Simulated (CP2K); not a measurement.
**PM6 run of C2H7AlO2 (SMILES CO[CH](O)[AlH2])**

Aim: the vertical ionisation energy of C2H7AlO2 at PM6, from 2 runs. 

The results are computed with CP2K 2026.2.

2 further runs of the same task are left out: 1 that didn't finish, 1 set aside as unsound or not needed.

## (1) The molecule

C2H7AlO2: 12 atoms, total charge 0, spin state singlet. SMILES: `CO[CH](O)[AlH2]`. Geometry: a rough force-field guess. This is one conformer, not always the lowest.

Bond lengths: C1–O2 1.430 Å, O2–C3 1.391 Å, C3–O4 1.372 Å, C3–Al5 2.010 Å, C1–H6 1.070 Å, C1–H7 1.078 Å, C1–H8 1.134 Å, C3–H9 1.176 Å, O4–H10 0.933 Å, Al5–H11 1.567 Å, Al5–H12 1.604 Å. Some angles: C1–O2–C3 107.7°, O2–C3–O4 115.0°, O2–C3–Al5 108.7°, O4–C3–Al5 107.0°, O2–C1–H6 111.6°, O2–C1–H7 111.3°, O2–C1–H8 103.0°, O2–C3–H9 110.2°, O4–C3–H9 110.6°, Al5–C3–H9 104.7°.

## (2) Energy and forces at PM6

calc.inp

```
&GLOBAL
   PROJECT calc
   RUN_TYPE ENERGY_FORCE
   PRINT_LEVEL MEDIUM
&END GLOBAL

&FORCE_EVAL
   METHOD QUICKSTEP
   &DFT
      CHARGE 0
      MULTIPLICITY 1
      &QS
         METHOD PM6
         EPS_DEFAULT 1.0E-10
         &SE
            &COULOMB
               CUTOFF [angstrom] 50
               RC_RANGE [angstrom] 0
            &END COULOMB
            &EXCHANGE
               CUTOFF [angstrom] 50
               RC_RANGE [angstrom] 0
            &END EXCHANGE
         &END SE
      &END QS
      ! isolated system
      &POISSON
         PERIODIC NONE
         POISSON_SOLVER ANALYTIC
      &END POISSON
      ! SCF settings
      &SCF
         SCF_GUESS ATOMIC
         EPS_SCF 1.0E-07
         MAX_SCF 30
         &OT ON
            MINIMIZER DIIS
            PRECONDITIONER FULL_ALL
         &END OT
         &OUTER_SCF
            EPS_SCF 1.0E-07
            MAX_SCF 10
         &END OUTER_SCF
      &END SCF
      ! extra output
      &PRINT
         &MOMENTS
            PERIODIC F
            REFERENCE COM
            MAX_MOMENT 1
         &END MOMENTS
         &MO_CUBES
            NLUMO 5
            NHOMO -1
            WRITE_CUBE F
         &END MO_CUBES
         &HIRSHFELD OFF
         &END HIRSHFELD
      &END PRINT
   &END DFT
   ! atoms, cell and kinds
   &SUBSYS
      ! box in angstrom
      &CELL
         ABC [angstrom] 16.9 16.5 16
         PERIODIC NONE
      &END CELL
      &COORD
         SCALED T
         C    0.41207396   0.42586061   0.57125625
         O    0.43838166   0.48397576   0.51108750
         C    0.50777811   0.45452727   0.47553125
         O    0.49738757   0.39501212   0.41665625
         Al   0.56434615   0.54660606   0.41902500
         H    0.44985503   0.42450303   0.62486875
         H    0.40028698   0.36803030   0.54251875
         H    0.35386686   0.45231515   0.59364375
         H    0.55149408   0.43266667   0.52804375
         H    0.54319822   0.36438788   0.40872500
         H    0.64613314   0.53271515   0.37513125
         H    0.52625148   0.63561212   0.42246250
      &END COORD
   &END SUBSYS
   &PRINT
      &FORCES ON
      &END FORCES
   &END PRINT
&END FORCE_EVAL
```

The run is started by

```
$ OMP_NUM_THREADS=1 cp2k.psmp -i calc.inp -o calc.out
```

The log of the run, cut to the lines that bear on the results:

```text
CP2K| version string:                                       CP2K version 2026.2
[...]
 GLOBAL| Method name                                                        CP2K
[...]
 GLOBAL| Run type                                                   ENERGY_FORCE
[...]
                             - Atoms:                                         12
[...]
                             - Spherical basis functions:                     32
[...]
 Number of electrons:                                                         30
[...]
     1 OT DIIS     0.15E+00    0.0     0.35031711       -29.0107026478 -2.90E+01
[...]
    11 OT DIIS     0.15E+00    0.0     0.00000004       -35.7068484175 -3.60E-12
  *** SCF run converged in    11 steps ***
  Core-core repulsion energy [eV]:                           2239.29305540129053
  Core Hamiltonian energy [eV]:                             -1601.43219183363021
  Two-electron integral energy [eV]:                        -3218.98724432567906
  Electronic energy [eV]:                                   -3210.92581399646997
  Total energy [eV]:                                         -971.63275859517933
  Atomic reference energy [eV]:                               970.69726136559791
  Heat of formation [kcal/mol]:                               -21.57308031860056
[...]
 SE_DIPOLE| Moment [Debye]         -2.33661340       0.75585305      -1.44860640
 SE_DIPOLE| Derivative [a.u.]       0.00000000       0.00000000       0.00000000
 *** WARNING in qs_scf_post_se.F:140 :: Printing of MO cube files not ***
 *** implemented for Semi-Empirical method.                           ***
 ENERGY| Total FORCE_EVAL ( QS ) energy [hartree]            -35.706848417453052
 FORCES| Atomic forces [hartree/bohr]
 FORCES|   Atom     x               y               z               |f|
 FORCES|      1 -4.28540612E-02  1.07467577E-02  1.77675732E-02   4.76198490E-02
 FORCES|      2  6.16398272E-03 -4.53554889E-03 -1.36084923E-02   1.56127176E-02
 FORCES|      3  6.40266840E-02  4.47716328E-02  3.18442144E-02   8.43680589E-02
 FORCES|      4 -2.59904906E-02 -1.41849499E-02 -2.25534089E-02   3.72206214E-02
 FORCES|      5 -2.42079922E-02  1.37294917E-02  4.71761766E-03   2.82273227E-02
 FORCES|      6  1.05819282E-02 -3.53168071E-03  6.38182246E-03   1.28521450E-02
 FORCES|      7  1.46894601E-03 -7.59368407E-03 -2.49322722E-03   8.12637817E-03
 FORCES|      8  1.10242075E-02 -5.14976332E-03 -6.79587277E-03   1.39368971E-02
 FORCES|      9 -1.58814021E-02  1.95324013E-03 -1.41678010E-02   2.13719598E-02
 FORCES|     10  1.10022835E-02 -1.54126418E-02 -3.26172368E-03   1.92155825E-02
 FORCES|     11 -1.50029140E-03 -4.83987546E-03  2.02080738E-03   5.45517472E-03
 FORCES|     12  6.16620553E-03 -1.59529781E-02  1.48490905E-04   1.71038490E-02
 FORCES| Sum    -4.85722573E-16  2.65065747E-15 -5.13478149E-16
[...]
```

Run time: 1.1 s. Hardware: 1 thread of Intel Xeon 6975P-C (Granite Rapids), shared host; peak memory 0.18 GiB.

## (3) The doublet cation at the same level

qs.inp

```
&GLOBAL
    PROJECT qs
    RUN_TYPE ENERGY_FORCE
    PRINT_LEVEL MEDIUM
&END GLOBAL
&FORCE_EVAL
    METHOD QUICKSTEP
    &DFT
        CHARGE 1
        MULTIPLICITY 2
        UNRESTRICTED_KOHN_SHAM T
        # Quickstep
        &QS
            METHOD PM6
            EPS_DEFAULT 1.0E-10
            &SE
                &COULOMB
                    CUTOFF [angstrom] 50
                    RC_RANGE [angstrom] 0
                &END COULOMB
                &EXCHANGE
                    CUTOFF [angstrom] 50
                    RC_RANGE [angstrom] 0
                &END EXCHANGE
            &END SE
        &END QS
        # isolated system
        &POISSON
            PERIODIC NONE
            POISSON_SOLVER ANALYTIC
        &END POISSON
        # SCF settings
        &SCF
            SCF_GUESS ATOMIC
            EPS_SCF 1.0E-07
            MAX_SCF 30
            &OT
                MINIMIZER CG
                PRECONDITIONER FULL_ALL
            &END OT
            &OUTER_SCF
                EPS_SCF 1.0E-07
                MAX_SCF 8
            &END OUTER_SCF
        &END SCF
        # extra output
        &PRINT
            &MOMENTS
                PERIODIC F
                REFERENCE COM
                MAX_MOMENT 1
            &END MOMENTS
            &MO_CUBES
                NLUMO 5
                NHOMO -1
                WRITE_CUBE F
            &END MO_CUBES
            &HIRSHFELD OFF
            &END HIRSHFELD
        &END PRINT
    &END DFT
    # structure
    &SUBSYS
        &CELL
            ABC 16.9 16.5 16
            PERIODIC NONE
        &END CELL
        &COORD
            SCALED T
            C    0.41207396   0.42586061   0.57125625
            O    0.43838166   0.48397576   0.51108750
            C    0.50777811   0.45452727   0.47553125
            O    0.49738757   0.39501212   0.41665625
            Al   0.56434615   0.54660606   0.41902500
            H    0.44985503   0.42450303   0.62486875
            H    0.40028698   0.36803030   0.54251875
            H    0.35386686   0.45231515   0.59364375
            H    0.55149408   0.43266667   0.52804375
            H    0.54319822   0.36438788   0.40872500
            H    0.64613314   0.53271515   0.37513125
            H    0.52625148   0.63561212   0.42246250
        &END COORD
    &END SUBSYS
    &PRINT
        &FORCES ON
        &END FORCES
    &END PRINT
&END FORCE_EVAL
```

The run is started by

```
$ OMP_NUM_THREADS=1 cp2k.psmp -i qs.inp > qs.out 2>&1
```

The log of the run, cut to the lines that bear on the results:

```text
CP2K| version string:                                       CP2K version 2026.2
[...]
 GLOBAL| Method name                                                        CP2K
[...]
 GLOBAL| Run type                                                   ENERGY_FORCE
[...]
                             - Atoms:                                         12
[...]
                             - Spherical basis functions:                     32
[...]
 Number of electrons:                                                         15
[...]
     1 OT CG       0.15E+00    0.0     0.18591196       -28.6442361165 -2.86E+01
[...]
    11 OT CG       0.99E+00    0.0     0.00000009       -35.3799524752 -3.09E-11
  *** SCF run converged in    11 steps ***
  Core-core repulsion energy [eV]:                           2239.29305540129053
  Core Hamiltonian energy [eV]:                             -1561.29719394096446
  Two-electron integral energy [eV]:                        -3281.46665818113024
  Electronic energy [eV]:                                   -3202.03052303152981
  Total energy [eV]:                                         -962.73746763023905
  Atomic reference energy [eV]:                               970.69726136559791
  Heat of formation [kcal/mol]:                               183.55721870949748
[...]
 SE_DIPOLE| Moment [Debye]         -3.34970188       1.91706769      -0.14164352
 SE_DIPOLE| Derivative [a.u.]       0.00000000       0.00000000       0.00000000
 *** WARNING in qs_scf_post_se.F:140 :: Printing of MO cube files not ***
 *** implemented for Semi-Empirical method.                           ***
 ENERGY| Total FORCE_EVAL ( QS ) energy [hartree]            -35.379952475234944
[...]
```

It took 1.5 s on 1 thread of Intel Xeon 6975P-C (Granite Rapids), shared host; peak memory 0.18 GiB.

## (4) Summary of results

Level: PM6.

| quantity | value |
| --- | --- |
| singlet C2H7AlO2: total energy | -35.70685 Eh |
| singlet C2H7AlO2: dipole moment | 2.85 D |
| singlet C2H7AlO2: heat of formation at this unrelaxed shape | -21.6 kcal/mol |
| singlet C2H7AlO2: largest force on an atom | 4.338 eV/Å |
| doublet cation: total energy | -35.37995 Eh |
| doublet cation: heat of formation at this unrelaxed shape | 183.6 kcal/mol |
| doublet cation: largest force on an atom | 2.964 eV/Å |
| vertical ionisation energy (to the doublet cation) | 8.895 eV |

In words: Removing an electron at fixed nuclei costs 8.90 eV (205 kcal/mol). The largest force (singlet C2H7AlO2) is 4.34 eV/Å: the shape isn't a stationary point for this species at this level.
